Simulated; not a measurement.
Task: a rigid scan of one bond angle of GaH3NS, SMILES [NH2][Ga][SH], with the DFT code, driven from Python. Give the script and its output. Settings (for the species named): PBE0, def2-SVP basis, multiplicity 2, D3BJ dispersion.

```xyz
6

N    -1.0384   -0.0708   -0.3516
Ga    0.0597   -0.6479    1.1241
S     2.2223    0.2334    0.8155
H    -0.9115   -0.5523   -1.2402
H    -2.0436    0.0162   -0.2268
H     1.7114    1.0214   -0.1209
```

The script, `gah3ns.py`:
```python
"""Energy of GaH3NS against one bond angle."""

from dataclasses import dataclass

import dft
from ase import Atoms


@dataclass(frozen=True)
class Settings:
    basis: str = "def2-SVP"
    xc: str = "pbe0"
    dispersion: str = "d3bj"
    force_tol: float = 0.02


settings = Settings()


def main() -> None:
    atoms = Atoms(["N", "Ga", "S", "H", "H", "H"], positions=[
        [-1.03835, -0.07081, -0.35163],
        [0.05972, -0.64785, 1.12406],
        [2.22228, 0.23337, 0.8155],
        [-0.91149, -0.5523, -1.24023],
        [-2.04356, 0.01621, -0.22683],
        [1.71141, 1.02138, -0.12088],
    ])

    # relax first, so that the scan starts from a minimum
    first = (
        dft.Crystal.molecule_from_ase(atoms).calculation()
        .basis(gaussian=settings.basis)
        .functional(settings.xc, dispersion=settings.dispersion)
        .spin("collinear", total=1)
        .relax(force_tolerance=settings.force_tol, max_steps=80)
    )
    atoms.positions = first.run(threads=1).report["positions_ang"]

    rows = []
    for angle in [90, 100, 110, 120, 135, 150, 165, 179]:
        bent = atoms.copy()
        bent.set_angle(1, 2, 5, angle, indices=[5])
        base = (
            dft.Crystal.molecule_from_ase(bent).calculation()
            .basis(gaussian=settings.basis)
            .functional(settings.xc, dispersion=settings.dispersion)
            .spin("collinear", total=1)
        )
        rows.append((angle, base.run(threads=1).report["free_energy_ev"]))
    floor = min(e for _, e in rows)
    for angle, e in rows:
        print(f"angle Ga1-S2-H5 = {angle:3d} deg   {1000 * (e - floor):9.1f} meV")


if __name__ == "__main__":
    main()
```

Output of `python gah3ns.py`:
```text
angle Ga1-S2-H5 =  90 deg         0.0 meV
angle Ga1-S2-H5 = 100 deg        15.4 meV
angle Ga1-S2-H5 = 110 deg       102.5 meV
angle Ga1-S2-H5 = 120 deg       256.1 meV
angle Ga1-S2-H5 = 135 deg       587.1 meV
angle Ga1-S2-H5 = 150 deg       971.9 meV
angle Ga1-S2-H5 = 165 deg      1264.6 meV
angle Ga1-S2-H5 = 179 deg      1324.1 meV
```

Caveats:
- The scan is rigid, and the energies are electronic, in a modest basis. The zero is the lowest point of the grid, which needn't be the minimum.
- Wall time of the script: 2.7 min on 1 thread of Arm Neoverse N1, on a shared host, peak memory 0.29 GiB.
